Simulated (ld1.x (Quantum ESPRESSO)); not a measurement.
**A PAW potential for Fr, from input to tests**

Aim: build the potential from the settings below, then test how well it stands in for the atom: other configurations, scattering, ghost states and the plane-wave cutoff that it needs.

Method: ld1.x (Quantum ESPRESSO) 7.5, PBE, scalar-relativistic.

## Step 1: Starting point

The settings as typed:

```json
{
 "element": "francium (Fr, Z = 87)",
 "type": "PAW",
 "frozen core": "[Xe] 4f14 5d10",
 "valence charge": "9",
 "reference configuration": "6s2 6p6 7s1 7p0",
 "partial waves": "6s (bound): rcut 2.40, rcutus 2.75 bohr; 7s (bound): rcut 2.40, rcutus 2.75 bohr; 6p (bound): rcut 3.10, rcutus 3.65 bohr; 7p (bound, empty): rcut 3.10, rcutus 3.65 bohr; 6d channel at 0.1 Ry: rc 2.80 bohr",
 "local potential": "the d channel",
 "core correction": "a·sin(br)/r model core inside 2.68 bohr",
 "augmentation charge": "GAUSS, radius 2.40 bohr"
}
```

## Step 2: Generating the potential

File Fr.in:

```
 &input
   title='Fr', zed=87., rel=1, dft='PBE', iswitch=3,
   config='[Rn] 6d-2 7s1 7p0',
   nld=3, rlderiv=3.95, eminld=-4.0, emaxld=5.0, deld=0.02
 /
 &inputp
   pseudotype=3, lpaw=.true., tm=.true., lloc=2,
   nlcc=.true., rcore=2.68,
   which_augfun='GAUSS', rmatch_augfun=2.40,
   file_pseudopw='Fr.UPF', file_wfcaegen='ae.wfc', file_wfcncgen='nc.wfc', file_beta='beta', file_chi='chi', file_wfcusgen='us.wfc'
 /
5
6S  1  0   2.00   0.00  2.40  2.75  0.0
7S  2  0   1.00   0.00  2.40  2.75  0.0
6P  2  1   6.00   0.00  3.10  3.65  0.0
7P  3  1   0.00   0.00  3.10  3.65  0.0
6D  3  2  -2.00   0.10  2.80  2.80  0.0
 &test
   configts(1)='6s2 6p6 7s1 7p0'
 /
```

Started as:

```bash
$ ld1.x < Fr.in > Fr.out
```

The output, Fr.out (without the banner and most projector matrices):

```text
     Program LD1 v.7.5
     --------------------------- All-electron run ----------------------------

     Fr
     scalar relativistic calculation

     atomic number is 87.00
     dft =PBE   lsd =0 sic =0 latt =0  beta=0.20 tr2=1.0E-14
     Exchange-correlation= PBE
                           (   1   4   3   4   0   0   0)
     mesh =1287 r(mesh) = 100.39294 a.u. xmin = -7.00 dx = 0.01250
     1 Ry =  13.60569312 eV, c = 137.03599908

     n l     nl                  e(Ry)          e(Ha)          e(eV)
     1 0     1S 1( 2.00)     -7454.2557     -3727.1278   -101420.3152
     2 0     2S 1( 2.00)     -1363.6448      -681.8224    -18553.3321
     2 1     2P 1( 6.00)     -1152.1225      -576.0612    -15675.4247
     3 0     3S 1( 2.00)      -336.3703      -168.1851     -4576.5508
     3 1     3P 1( 6.00)      -276.7859      -138.3930     -3765.8646
     4 0     4S 1( 2.00)       -81.3830       -40.6915     -1107.2723
     4 1     4P 1( 6.00)       -61.8903       -30.9452      -842.0611
     3 2     3D 1(10.00)      -220.7715      -110.3858     -3003.7498
     5 0     5S 1( 2.00)       -16.3009        -8.1504      -221.7846
     5 1     5P 1( 6.00)       -10.5502        -5.2751      -143.5433
     4 2     4D 1(10.00)       -40.8189       -20.4095      -555.3701
     6 0     6S 1( 2.00)        -2.0914        -1.0457       -28.4553
     5 2     5D 1(10.00)        -4.2350        -2.1175       -57.6198
     4 3     4F 1(14.00)       -17.9464        -8.9732      -244.1736
     6 1     6P 1( 6.00)        -0.8972        -0.4486       -12.2075
     7 0     7S 1( 1.00)        -0.1594        -0.0797        -2.1693
     7 1     7P 1( 0.00)        -0.0445        -0.0223        -0.6055

     final scf error:  1.7E-15 reached in  26 iterations

     Etot =  -48517.208602 Ry,  -24258.604301 Ha, -660110.251428 eV

     Ekin =   55907.774861 Ry,   27953.887430 Ha,  760664.027947 eV
     Encl = -121919.753412 Ry,  -60959.876706 Ha,-1658802.750553 eV
     Eh   =   18350.519882 Ry,    9175.259941 Ha,  249671.542162 eV
     Exc  =    -855.749933 Ry,    -427.874967 Ha,  -11643.070984 eV

     normalization and overlap integrals

     s(1S/1S) =  1.000000  <r> =   0.0148  <r2> =    0.0003  r(max) =   0.0090
     s(2S/2S) =  1.000000  <r> =   0.0622  <r2> =    0.0046  r(max) =   0.0528
     s(2P/2P) =  1.000000  <r> =   0.0572  <r2> =    0.0040  r(max) =   0.0443
     s(3S/3S) =  1.000000  <r> =   0.1604  <r2> =    0.0295  r(max) =   0.1491
     s(3P/3P) =  1.000000  <r> =   0.1635  <r2> =    0.0310  r(max) =   0.1491
     s(4S/4S) =  1.000000  <r> =   0.3501  <r2> =    0.1382  r(max) =   0.3317
     s(4P/4P) =  1.000000  <r> =   0.3751  <r2> =    0.1597  r(max) =   0.3531
     s(3D/3D) =  1.000000  <r> =   0.1484  <r2> =    0.0258  r(max) =   0.1220
     s(5S/5S) =  1.000000  <r> =   0.7497  <r2> =    0.6284  r(max) =   0.7023
     s(5P/5P) =  1.000000  <r> =   0.8475  <r2> =    0.8070  r(max) =   0.7859
     s(4D/4D) =  1.000000  <r> =   0.3914  <r2> =    0.1764  r(max) =   0.3576
     s(6S/6S) =  1.000000  <r> =   1.7622  <r2> =    3.4830  r(max) =   1.5826
     s(5D/5D) =  1.000000  <r> =   1.0341  <r2> =    1.2213  r(max) =   0.9018
     s(4F/4F) =  1.000000  <r> =   0.3972  <r2> =    0.1863  r(max) =   0.3156
     s(6P/6P) =  1.000000  <r> =   2.2592  <r2> =    5.7989  r(max) =   1.9330
     s(7S/7S) =  1.000000  <r> =   5.5138  <r2> =   34.7146  r(max) =   4.5795
     s(7P/7P) =  1.000000  <r> =   8.5605  <r2> =   84.0923  r(max) =   7.0048

     ------------------------ End of All-electron run ------------------------

     --------------------- Generating PAW atomic setup --------------------

      Generating local pot.: lloc=2, matching radius rcloc =   2.8000

      Computing core charge for nlcc:

       r > 2.71 : true rho core
       r < 2.71 : rho core = a sin(br)/r    a=   0.06  b=   1.06

      Integrated core pseudo-charge :   0.18
      Wfc-us  6S rcutus= 2.743  Estimated cut-off energy=     7.29 Ry
      Wfc-us  7S rcutus= 2.743  Estimated cut-off energy=    14.52 Ry
      Wfc-us  6P rcutus= 3.611  Estimated cut-off energy=     6.55 Ry
      Wfc-us  7P rcutus= 3.611  Estimated cut-off energy=    12.09 Ry

     Required augmentation: GAUSS   radius:    2.400000
     Message from routine us2paw:
     GAUSS augmentation functions are ususally harder than BESSEL; use BESSEL instead unless you have discontinuity in local potential

     Estimated PAW energy = -885.424004 Ryd

     The PAW screened D coefficients
    -0.16674     0.06117     0.00000     0.00000
     0.06117    -0.02107     0.00000     0.00000
     0.00000     0.00000    -0.45219    -0.02028
     0.00000     0.00000    -0.02028    -0.06137

     The PAW descreened D coefficients (US)
    -0.77249    -0.32529     0.00000     0.00000
    -0.32529    -0.21195     0.00000     0.00000
     0.00000     0.00000     0.39808    -0.25770
     0.00000     0.00000    -0.25770    -0.26213

     ------------------- End of pseudopotential generation -------------------

     [... the all-electron block is printed once more ...]


     Computing logarithmic derivative in   3.96641
     Computing logarithmic derivative in   3.96641
     Computing the partial wave expansion
     R is outside the sphere for l=    0 j= 0.00
     R is outside the sphere for l=    0 j= 0.00
     R is outside the sphere for l=    1 j= 0.00
     R is outside the sphere for l=    1 j= 0.00
       no projector for channel:   2

     ---------------------- Testing the pseudopotential ----------------------

     Fr
     scalar relativistic calculation

     atomic number is 87.00   valence charge is  9.00
     dft = SLA  PW   PBX  PBC   lsd =0 sic =0 latt =0  beta=0.20 tr2=1.0E-14
     mesh =1287 r(mesh) = 100.39294 xmin = -7.00 dx = 0.01250

     n l     nl             e AE (Ry)        e PS (Ry)    De AE-PS (Ry)
     1 0     6S   1( 2.00)       -2.09143       -2.09141       -0.00001
     2 1     6P   1( 6.00)       -0.89723       -0.89722       -0.00001
     2 0     7S   1( 1.00)       -0.15944       -0.15944       -0.00000
     3 1     7P   1( 0.00)       -0.04450       -0.04450       -0.00000

     eps = 2.1E-15  iter =  4

     Etot =  -48517.208602 Ry,  -24258.604301 Ha, -660110.251428 eV
     Etotps =  -885.424002 Ry,    -442.712001 Ha,  -12046.807255 eV

     Ekin =      85.660377 Ry,      42.830189 Ha,    1165.468808 eV
     Encl =    -145.853029 Ry,     -72.926514 Ha,   -1984.431552 eV
     Ehrt =      30.518624 Ry,      15.259312 Ha,     415.227034 eV
     Ecxc =    -855.749975 Ry,    -427.874987 Ha,  -11643.071545 eV
     (Ecc =      -0.047473 Ry,      -0.023736 Ha,      -0.645899 eV)

     ---------------------- End of pseudopotential test ----------------------
```

It took 1.6 s on 1 thread of Neoverse-V1, shared host. This counts the later configuration tests of the new file too.

Partial waves on a coarse radial grid (AE all-electron, PS pseudo):

| r (bohr) | 6p AE | 6p PS |
| --- | --- | --- |
| 0.182 | -0.0035 | 0.0134 |
| 0.365 | 0.1605 | 0.0526 |
| 0.548 | -0.2825 | 0.1143 |
| 0.730 | -0.3736 | 0.1929 |
| 0.912 | -0.1587 | 0.2821 |
| 1.095 | 0.1454 | 0.3754 |
| 1.277 | 0.4112 | 0.4643 |
| 1.460 | 0.6015 | 0.5432 |
| 1.642 | 0.7147 | 0.6060 |
| 1.825 | 0.7658 | 0.6493 |
| 2.007 | 0.7710 | 0.6710 |
| 2.190 | 0.7447 | 0.6713 |
| 2.372 | 0.6992 | 0.6522 |
| 2.555 | 0.6425 | 0.6170 |
| 2.738 | 0.5813 | 0.5701 |
| 2.920 | 0.5199 | 0.5164 |
| 3.102 | 0.4608 | 0.4604 |
| 3.285 | 0.4052 | 0.4054 |
| 3.468 | 0.3543 | 0.3544 |
| 3.650 | 0.3086 | 0.3086 |
| 3.832 | 0.2679 | 0.2679 |
| 4.015 | 0.2316 | 0.2316 |
| 4.198 | 0.1998 | 0.1998 |
| 4.380 | 0.1721 | 0.1721 |
| 4.562 | 0.1480 | 0.1480 |
| 4.745 | 0.1270 | 0.1270 |

## Step 3: Configuration tests

File Fr.test.in:

```
 &input
   title='Fr', zed=87., rel=1, dft='PBE', iswitch=2,
   config='[Rn] 6d-2 7s1 7p0'
 /
 &test
   file_pseudo='Fr.UPF', nconf=6,
   configts(1)='6s2 6p6 7s1 7p0',
   configts(2)='6s2 6p6 7s0 7p0',
   configts(3)='6s2 6p6 7s0.5 7p0',
   configts(4)='6s2 6p6 7s0 7p1',
   configts(5)='6s1 6p6 7s1 7p0',
   configts(6)='6s2 6p5 7s1 7p0'
 /
```

Started as:

```bash
$ ld1.x < Fr.test.in > Fr.test.out
```

Fr.test.out, the pseudopotential blocks:

```text
     ---------------------- Testing the pseudopotential ----------------------

     Fr
     scalar relativistic calculation

     atomic number is 87.00   valence charge is  9.00
     dft =SLA  PW   PBX  PBC   lsd =0 sic =0 latt =0  beta=0.20 tr2=1.0E-14
     mesh =1287 r(mesh) = 100.39294 xmin = -7.00 dx = 0.01250

     n l     nl             e AE (Ry)        e PS (Ry)    De AE-PS (Ry)
     1 0     6S   1( 2.00)       -2.09143       -2.09141       -0.00001
     2 1     6P   1( 6.00)       -0.89723       -0.89722       -0.00001
     2 0     7S   1( 1.00)       -0.15944       -0.15944       -0.00000
     3 1     7P   1( 0.00)       -0.04450       -0.04450       -0.00000

     eps = 2.1E-15  iter =  4

     Etot =  -48517.208602 Ry,  -24258.604301 Ha, -660110.251427 eV
     Etotps =  -885.424002 Ry,    -442.712001 Ha,  -12046.807255 eV

     Ekin =      85.660377 Ry,      42.830189 Ha,    1165.468808 eV
     Encl =    -145.853029 Ry,     -72.926514 Ha,   -1984.431552 eV
     Ehrt =      30.518624 Ry,      15.259312 Ha,     415.227034 eV
     Ecxc =    -855.749975 Ry,    -427.874987 Ha,  -11643.071545 eV
     (Ecc =      -0.047473 Ry,      -0.023736 Ha,      -0.645899 eV)

     ---------------------- End of pseudopotential test ----------------------

     ---------------------- Testing the pseudopotential ----------------------

     Fr
     scalar relativistic calculation

     atomic number is 87.00   valence charge is  9.00
     dft =SLA  PW   PBX  PBC   lsd =0 sic =0 latt =0  beta=0.20 tr2=1.0E-14
     mesh =1287 r(mesh) = 100.39294 xmin = -7.00 dx = 0.01250

     n l     nl             e AE (Ry)        e PS (Ry)    De AE-PS (Ry)
     1 0     6S   1( 2.00)       -2.47981       -2.47952       -0.00029
     2 1     6P   1( 6.00)       -1.27992       -1.27973       -0.00019
     2 0     7S   1( 0.00)       -0.43689       -0.43689        0.00001
     3 1     7P   1( 0.00)       -0.24530       -0.24534        0.00004

     eps = 7.1E-15  iter =  9

     Etot =  -48516.911994 Ry,  -24258.455997 Ha, -660106.215868 eV
     Etotps =  -885.127375 Ry,    -442.563688 Ha,  -12042.771444 eV
     dEtot_ae =       0.296608 Ry
     dEtot_ps =       0.296627 Ry,   Delta E=      -0.000018 Ry

     Ekin =      85.300353 Ry,      42.650176 Ha,    1160.570420 eV
     Encl =    -142.142752 Ry,     -71.071376 Ha,   -1933.950664 eV
     Ehrt =      27.253920 Ry,      13.626960 Ha,     370.808477 eV
     Ecxc =    -855.538896 Ry,    -427.769448 Ha,  -11640.199678 eV
     (Ecc =      -0.047473 Ry,      -0.023736 Ha,      -0.645899 eV)

     ---------------------- End of pseudopotential test ----------------------

     ---------------------- Testing the pseudopotential ----------------------

     Fr
     scalar relativistic calculation

     atomic number is 87.00   valence charge is  9.00
     dft =SLA  PW   PBX  PBC   lsd =0 sic =0 latt =0  beta=0.20 tr2=1.0E-14
     mesh =1287 r(mesh) = 100.39294 xmin = -7.00 dx = 0.01250

     n l     nl             e AE (Ry)        e PS (Ry)    De AE-PS (Ry)
     1 0     6S   1( 2.00)       -2.27376       -2.27362       -0.00014
     2 1     6P   1( 6.00)       -1.07753       -1.07743       -0.00010
     2 0     7S   1( 0.50)       -0.29443       -0.29442       -0.00001
     3 1     7P   1( 0.00)       -0.14746       -0.14746        0.00000

     eps = 4.0E-15  iter =  7

     Etot =  -48517.095869 Ry,  -24258.547934 Ha, -660108.717608 eV
     Etotps =  -885.311265 Ry,    -442.655633 Ha,  -12045.273394 eV
     dEtot_ae =       0.112734 Ry
     dEtot_ps =       0.112737 Ry,   Delta E=      -0.000003 Ry

     Ekin =      85.528697 Ry,      42.764349 Ha,    1163.677206 eV
     Encl =    -144.134966 Ry,     -72.067483 Ha,   -1961.056120 eV
     Ehrt =      28.943807 Ry,      14.471903 Ha,     393.800553 eV
     Ecxc =    -855.648803 Ry,    -427.824401 Ha,  -11641.695032 eV
     (Ecc =      -0.047473 Ry,      -0.023736 Ha,      -0.645899 eV)

     ---------------------- End of pseudopotential test ----------------------

     ---------------------- Testing the pseudopotential ----------------------

     Fr
     scalar relativistic calculation

     atomic number is 87.00   valence charge is  9.00
     dft =SLA  PW   PBX  PBC   lsd =0 sic =0 latt =0  beta=0.20 tr2=1.0E-14
     mesh =1287 r(mesh) = 100.39294 xmin = -7.00 dx = 0.01250

     n l     nl             e AE (Ry)        e PS (Ry)    De AE-PS (Ry)
     1 0     6S   1( 2.00)       -2.20047       -2.19991       -0.00057
     2 1     6P   1( 6.00)       -1.00254       -1.00219       -0.00035
     2 0     7S   1( 0.00)       -0.21564       -0.21561       -0.00003
     3 1     7P   1( 1.00)       -0.09354       -0.09354       -0.00000

     eps = 3.2E-15  iter = 11

     Etot =  -48517.090508 Ry,  -24258.545254 Ha, -660108.644679 eV
     Etotps =  -885.305939 Ry,    -442.652969 Ha,  -12045.200919 eV
     dEtot_ae =       0.118094 Ry
     dEtot_ps =       0.118063 Ry,   Delta E=       0.000030 Ry

     Ekin =      85.541256 Ry,      42.770628 Ha,    1163.848077 eV
     Encl =    -144.771707 Ry,     -72.385854 Ha,   -1969.719423 eV
     Ehrt =      29.600299 Ry,      14.800149 Ha,     402.732579 eV
     Ecxc =    -855.675786 Ry,    -427.837893 Ha,  -11642.062152 eV
     (Ecc =      -0.047473 Ry,      -0.023736 Ha,      -0.645899 eV)

     ---------------------- End of pseudopotential test ----------------------
```

2 tests gave no usable energy difference (6s1 6p6 7s1 7p0; 6s2 6p5 7s1 7p0); the test run stopped with "negative rho".

Excitation and ionisation energies from 6s2 6p6 7s1 7p0, with the error of the potential.

```csv
valence configuration,charge,ΔE all-electron (eV),error AE − PS (meV)
6s2 6p6 7s0 7p0,+1,4.036,-0.2
6s2 6p6 7s0.5 7p0,+0.5,1.534,0.0
6s2 6p6 7s0 7p1,0,1.607,+0.4
```

## Step 4: Scattering by logarithmic derivatives

Taken from the files of the generation run. The phase is arctan(r·u′/u) with u = r·R, unwrapped, with energies in Ry. A pole is an energy at which the radial function vanishes at the test radius. The pseudo phase is shifted by a multiple of π to meet the all-electron one at the reference energy. Levels narrower than the energy grid can be missing from the poles. The last column is the largest difference on the grid between −1 and +1 Ry.

| channel | radius (bohr) | reference (Ry) | poles AE | poles PS | window around the reference with phases within 0.05 rad (Ry) | largest difference near zero (rad) |
| --- | --- | --- | --- | --- | --- | --- |
| s | 3.97 | -0.16 | -2.07, 1.30 | -2.07, 1.29 | below 2.7 | 0.001 |
| p | 3.97 | -0.04 | -0.79, 2.33 | -0.79, 2.32 | below 4.1 | 0.007 |
| d | 3.97 | 0.10 | 0.70, 4.05 | 0.70, 3.79 | below 1.7 | 0.002 |

Phases (rad) along the scan:

| E (Ry) | p AE | p PS | d AE | d PS |
| --- | --- | --- | --- | --- |
| -4.00 | 1.438 | 1.438 | 1.444 | 1.444 |
| -3.52 | 1.428 | 1.428 | 1.435 | 1.435 |
| -3.04 | 1.415 | 1.415 | 1.424 | 1.424 |
| -2.56 | 1.398 | 1.398 | 1.411 | 1.410 |
| -2.08 | 1.371 | 1.371 | 1.392 | 1.392 |
| -1.60 | 1.321 | 1.321 | 1.365 | 1.365 |
| -1.12 | 1.065 | 1.065 | 1.320 | 1.319 |
| -0.64 | -1.688 | -1.688 | 1.222 | 1.221 |
| -0.16 | -1.857 | -1.857 | 0.773 | 0.772 |
| 0.32 | -2.151 | -2.151 | -1.295 | -1.295 |
| 0.80 | -3.632 | -3.639 | -1.607 | -1.610 |
| 1.28 | -4.447 | -4.450 | -1.755 | -1.764 |
| 1.76 | -4.620 | -4.622 | -2.033 | -2.092 |
| 2.24 | -4.700 | -4.702 | -3.689 | -3.952 |
| 2.72 | -4.758 | -4.758 | -4.458 | -4.508 |
| 3.20 | -4.817 | -4.815 | -4.607 | -4.635 |
| 3.68 | -4.907 | -4.898 | -4.676 | -4.700 |
| 4.16 | -5.166 | -5.092 | -4.722 | -4.750 |
| 4.64 | -6.880 | -6.229 | -4.764 | -4.806 |

## Step 5: Plane-wave convergence, by spherical Bessel functions

A separate test, outside the generator: the pseudo-atom's Hamiltonian at the reference potential is diagonalised in spherical Bessel functions j_l(qr) that vanish at 20 bohr, with q² up to the cutoff.

All-electron valence levels (Ry): 6s -2.0914, 7s -0.1594, 6p -0.8972, 7p -0.0445. The lowest levels of each channel (Ry) by cutoff; the last column sums, over occupied levels, occupation times the distance from the level at 400 Ry. A positive value at high cutoff is not a bound level.

| cutoff (Ry) | s #1 | s #2 | p #1 | p #2 | d #1 | f #1 | Σ f·Δε (mRy) |
| --- | --- | --- | --- | --- | --- | --- | --- |
| 8 | -2.0912 | -0.1580 | -0.8971 | -0.0425 | -0.0152 | 0.0777 | 2.8 |
| 10 | -2.0912 | -0.1590 | -0.8972 | -0.0434 | -0.0152 | 0.0777 | 1.2 |
| 12 | -2.0913 | -0.1593 | -0.8972 | -0.0435 | -0.0152 | 0.0777 | 0.4 |
| 15 | -2.0914 | -0.1594 | -0.8972 | -0.0435 | -0.0152 | 0.0777 | 0.1 |
| 18 | -2.0914 | -0.1594 | -0.8972 | -0.0435 | -0.0152 | 0.0777 | 0.0 |
| 400 | -2.0914 | -0.1594 | -0.8972 | -0.0436 | -0.0152 | 0.0777 | 0.0 |

The sum stays within 10 mRy from 8 Ry and within 1 mRy from 12 Ry. The sum leaves out empty levels, which can need more. Ghost test: no level below the all-electron spectrum of its channel (s, p, d, f tested).

## Step 6: Results

```
                                                quantity                                             value
               cutoffs for 10 and 1 mRy, occupied levels                                    8 Ry and 12 Ry
                                            bound ghosts                                        none found
                            largest test error (AE − PS)  +0.4 meV, for 6s2 6p6 7s0 7p1 (2 tests unsolved)
largest phase difference near zero energy, channels read                                         0.007 rad
         lowest eigenvalue of the overlap (Bessel basis)                                         0.057 (p)
```

In words: The worst unpolarised test, 6s2 6p6 7s0 7p1, is off by 0.4 meV on 1.6 eV; by total energies transferability rates as very good where solved. The test run broke off, so later configurations gave nothing; the verdict rests on few tests. It counts as soft on the atom at that tolerance, with 8 Ry needed at the looser tolerance. The slowest occupied level is 7s: taken alone it needs 10 Ry to come within 1 mRy, against 8 Ry for 6s. The Bessel-basis test finds no level below the valence levels. Near zero energy the phases of the channels with partial waves agree within 0.007 rad.
